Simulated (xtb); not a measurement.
**CH5AlSSi (SMILES [CH2]1[AlH][SiH2]S1) at 3 levels**

We compute a comparison of 3 runs (GFN-FF, GFN2-xTB, GFN1-xTB) of CH5AlSSi. 

Program for the calculation: xtb 6.7.1.

2 further runs of the same task are left out: 2 set aside as unsound or not needed.

## Step 1: Starting point

CH5AlSSi: 9 atoms, total charge 0, spin state singlet. As SMILES, `[CH2]1[AlH][SiH2]S1`. The shape was relaxed beforehand at GFN2-xTB.

Bond lengths: C1–Al2 2.005 Å, Al2–Si3 2.417 Å, C1–S4 1.870 Å, Si3–S4 2.210 Å, C1–H5 1.097 Å, C1–H6 1.097 Å, Al2–H7 1.560 Å, Si3–H8 1.475 Å, Si3–H9 1.475 Å. Some angles: C1–Al2–Si3 90.3°, Al2–C1–S4 93.8°, Al2–Si3–S4 75.3°, C1–S4–Si3 100.6°, C1–Al2–H7 131.0°, Si3–Al2–H7 138.7°, Al2–C1–H5 121.1°, Al2–C1–H6 120.8°, S4–C1–H5 106.1°, S4–C1–H6 106.2°.

## Step 2: Energy and forces at GFN-FF (run 1)

File geom.xyz:

```xyz
9

C     -0.716320     0.990050    -0.876360
Al     1.093280     0.133830    -0.769570
Si     0.404860    -1.103950     1.189060
S     -1.367750     0.091980     0.629030
H     -1.407940     0.753500    -1.694360
H     -0.844100     2.060140    -0.672400
H      2.350940     0.281000    -1.680290
H      0.660720    -0.758780     2.600450
H     -0.085180    -2.493960     1.257440
```

Launch:

```bash
xtb geom.xyz --gfnff --grad -P 1 | tee out.txt
```

The log of the run:

```text
* xtb version 6.7.1
[...]
         ::                     SUMMARY                     ::
         :::::::::::::::::::::::::::::::::::::::::::::::::::::
         :: total energy              -0.898732845510 Eh    ::
         :: gradient norm              0.039470514608 Eh/a0 ::
         ::.................................................::
         :: bond energy               -0.935903282754 Eh    ::
         :: angle energy               0.009323934698 Eh    ::
         :: torsion energy             0.000833029226 Eh    ::
         :: repulsion energy           0.037907452264 Eh    ::
         :: electrostat energy        -0.006006054478 Eh    ::
         :: dispersion energy         -0.004899950058 Eh    ::
         :: HB energy                  0.000000000000 Eh    ::
         :: XB energy                  0.000000000000 Eh    ::
         :: bonded atm energy          0.000012025591 Eh    ::
         :: external energy            0.000000000000 Eh    ::
         :: add. restraining           0.000000000000 Eh    ::
         :: total charge               0.000000000000 e     ::
[...]
molecular dipole:
                 x           y           z       tot (Debye)
 q only:        0.450      -0.043      -0.190       1.245
           -------------------------------------------------
          | TOTAL ENERGY               -0.898732845510 Eh   |
          | GRADIENT NORM               0.039470514608 Eh/α |
           -------------------------------------------------
########################################################################
[WARNING] Runtime exception occurred
-1- gfnff_setup: Could not read topology file.
########################################################################
[...]
```

Standard error:

```text
normal termination of xtb
```

Run time: 0.021 s. Hardware: 1 thread of Intel Xeon 6975P-C (Granite Rapids), shared host.

## Step 3: Energy and gradient at GFN2-xTB (run 2)

File struc.tmol:

```
$coord
     -1.353648617592      1.870923349686     -1.656080386577  c
      2.065999777531      0.252902047259     -1.454276533728  al
      0.765074518816     -2.086163155281      2.246997745748  si
     -2.584672906957      0.173817008943      1.188694424173  s
     -2.660620999906      1.423908634906     -3.201876356521  h
     -1.595117821797      3.893100378387     -1.270651846198  h
      4.442632735428      0.531013041020     -3.175287909947  h
      1.248579845063     -1.433886388844      4.914138300783  h
     -0.160966871296     -4.712901365772      2.376217218149  h
$end
```

Launch:

```bash
xtb struc.tmol --json --grad | tee xtb.out
```

The log of the run:

```text
* xtb version 6.7.1
[...]
          :  # basis functions                  39          :
[...]
          :  # electrons                        22          :
[...]
          :  Hamiltonian                  GFN2-xTB          :
[...]
          :  net charge                          0          :
          :  unpaired electrons                  0          :
[...]
   *** convergence criteria satisfied after 15 iterations ***
[...]
         ::                     SUMMARY                     ::
         :::::::::::::::::::::::::::::::::::::::::::::::::::::
         :: total energy             -10.712367241545 Eh    ::
         :: gradient norm              0.000920599882 Eh/a0 ::
         :: HOMO-LUMO gap              2.777926375872 eV    ::
         ::.................................................::
         :: SCC energy               -10.793407871619 Eh    ::
         :: -> isotropic ES            0.039374884856 Eh    ::
         :: -> anisotropic ES         -0.000207240669 Eh    ::
         :: -> anisotropic XC         -0.005071889011 Eh    ::
         :: -> dispersion             -0.006097292768 Eh    ::
         :: repulsion energy           0.081040630074 Eh    ::
         :: add. restraining           0.000000000000 Eh    ::
         :: total charge               0.000000000000 e     ::
         :::::::::::::::::::::::::::::::::::::::::::::::::::::
[...]
        11        2.0000           -0.3533911              -9.6163 (HOMO)
        12                         -0.2513041              -6.8383 (LUMO)
[...]
     #   Z          covCN         q      C6AA      α(0)
     1   6 c        3.645    -0.118    23.130     6.912
     2  13 al       3.081     0.306    94.766    19.837
     3  14 si       3.598     0.415   100.257    19.233
     4  16 s        2.297    -0.399   158.702    21.203
     5   1 h        0.924     0.052     2.290     2.367
     6   1 h        0.924     0.053     2.288     2.366
     7   1 h        0.878    -0.166     8.610     4.594
     8   1 h        0.915    -0.071     4.659     3.376
     9   1 h        0.915    -0.071     4.651     3.373
[...]
molecular dipole:
                 x           y           z       tot (Debye)
 q only:        1.102      -0.449      -0.019
   full:        1.097      -0.220      -0.307       2.949
molecular quadrupole (traceless):
[...]
          | TOTAL ENERGY              -10.712367241545 Eh   |
          | GRADIENT NORM               0.000920599882 Eh/α |
          | HOMO-LUMO GAP               2.777926375872 eV   |
           -------------------------------------------------
[...]
```

Standard error:

```text
normal termination of xtb
```

Wall time 0.033 s (1 thread of Intel Xeon 6975P-C (Granite Rapids), shared host).

## Step 4: Energy and forces at GFN1-xTB (run 3)

File start.xyz:

```xyz
9

C     -0.71632     0.99005    -0.87636
Al     1.09328     0.13383    -0.76957
Si     0.40486    -1.10395     1.18906
S     -1.36775     0.09198     0.62903
H     -1.40794     0.75350    -1.69436
H     -0.84410     2.06014    -0.67240
H      2.35094     0.28100    -1.68029
H      0.66072    -0.75878     2.60045
H     -0.08518    -2.49396     1.25744
```

Launch:

```bash
xtb --gfn1 --grad -c 0 -u 0 --json -- start.xyz > run.log
```

The log of the run:

```text
* xtb version 6.7.1
[...]
          :  # basis functions                  44          :
[...]
          :  # electrons                        22          :
[...]
          :  Hamiltonian                  GFN1-xTB          :
[...]
          :  net charge                          0          :
          :  unpaired electrons                  0          :
[...]
   *** convergence criteria satisfied after 10 iterations ***
[...]
         ::                     SUMMARY                     ::
         :::::::::::::::::::::::::::::::::::::::::::::::::::::
         :: total energy             -11.624451729937 Eh    ::
         :: gradient norm              0.039710309302 Eh/a0 ::
         :: HOMO-LUMO gap              3.734022472913 eV    ::
         ::.................................................::
         :: SCC energy               -11.697084946026 Eh    ::
         :: -> electrostatic           0.008986214888 Eh    ::
         :: repulsion energy           0.076050706727 Eh    ::
         :: dispersion energy         -0.003417490638 Eh    ::
         :: halogen bond corr.         0.000000000000 Eh    ::
         :: add. restraining           0.000000000000 Eh    ::
         :: total charge               0.000000000000 e     ::
         :::::::::::::::::::::::::::::::::::::::::::::::::::::
[...]
        11        2.0000           -0.3890322             -10.5861 (HOMO)
        12                         -0.2518094              -6.8521 (LUMO)
[...]
     #   Z sym  total        # sym  WBO       # sym  WBO       # sym  WBO
 ---------------------------------------------------------------------------
     1   6 C    3.857 --     6 H    0.947     5 H    0.947     4 S    0.900
                             2 Al   0.834     3 Si   0.139
     2  13 Al   2.889 --     3 Si   0.880     1 C    0.834     7 H    0.790
                             4 S    0.190
     3  14 Si   4.135 --     4 S    1.248     9 H    0.884     8 H    0.884
                             2 Al   0.880     1 C    0.139
     4  16 S    2.405 --     3 Si   1.248     1 C    0.900     2 Al   0.190
     5   1 H    1.011 --     1 C    0.947
     6   1 H    1.011 --     1 C    0.947
     7   1 H    0.983 --     2 Al   0.790
     8   1 H    0.993 --     3 Si   0.884
     9   1 H    0.993 --     3 Si   0.884
 ---------------------------------------------------------------------------
[...]
          | TOTAL ENERGY              -11.624451729937 Eh   |
          | GRADIENT NORM               0.039710309302 Eh/α |
          | HOMO-LUMO GAP               3.734022472913 eV   |
           -------------------------------------------------
[...]
```

Standard error:

```text
normal termination of xtb
```

Run time: 0.034 s. Hardware: 1 thread of Intel Xeon 6975P-C (Granite Rapids), shared host.

## Step 5: Overview of the runs

| run | level | energy (Eh) | dipole moment (D) | dispersion energy (kJ/mol) | largest force (eV/Å) | wall time |
| --- | --- | --- | --- | --- | --- | --- |
| 1 | GFN-FF | -0.898733 | 1.25 | -12.86 | 1.450 | 0.021 s |
| 2 | GFN2-xTB | -10.712367 | 2.95 | -16.01 | 0.032 | 0.033 s |
| 3 | GFN1-xTB | -11.624452 | 2.26 | -8.97 | 1.647 | 0.034 s |

## Step 6: What came out

| quantity | value |
| --- | --- |
| run 3: total energy | -11.62445 Eh |
| run 3: dipole moment | 2.26 D |
| run 3: HOMO energy | -10.59 eV |
| run 3: LUMO energy | -6.85 eV |
| run 3: HOMO–LUMO gap | 3.73 eV |
| run 3: dispersion energy | -8.97 kJ/mol |
| run 3: largest force on an atom | 1.647 eV/Å |

In words: The dipole moment (its size) runs from 1.25 D (GFN-FF) to 2.95 D (GFN2-xTB). Force-field and semi-empirical energies have zeros of their own, so their totals don't compare. All runs together took 0.088 s, the longest 0.034 s.
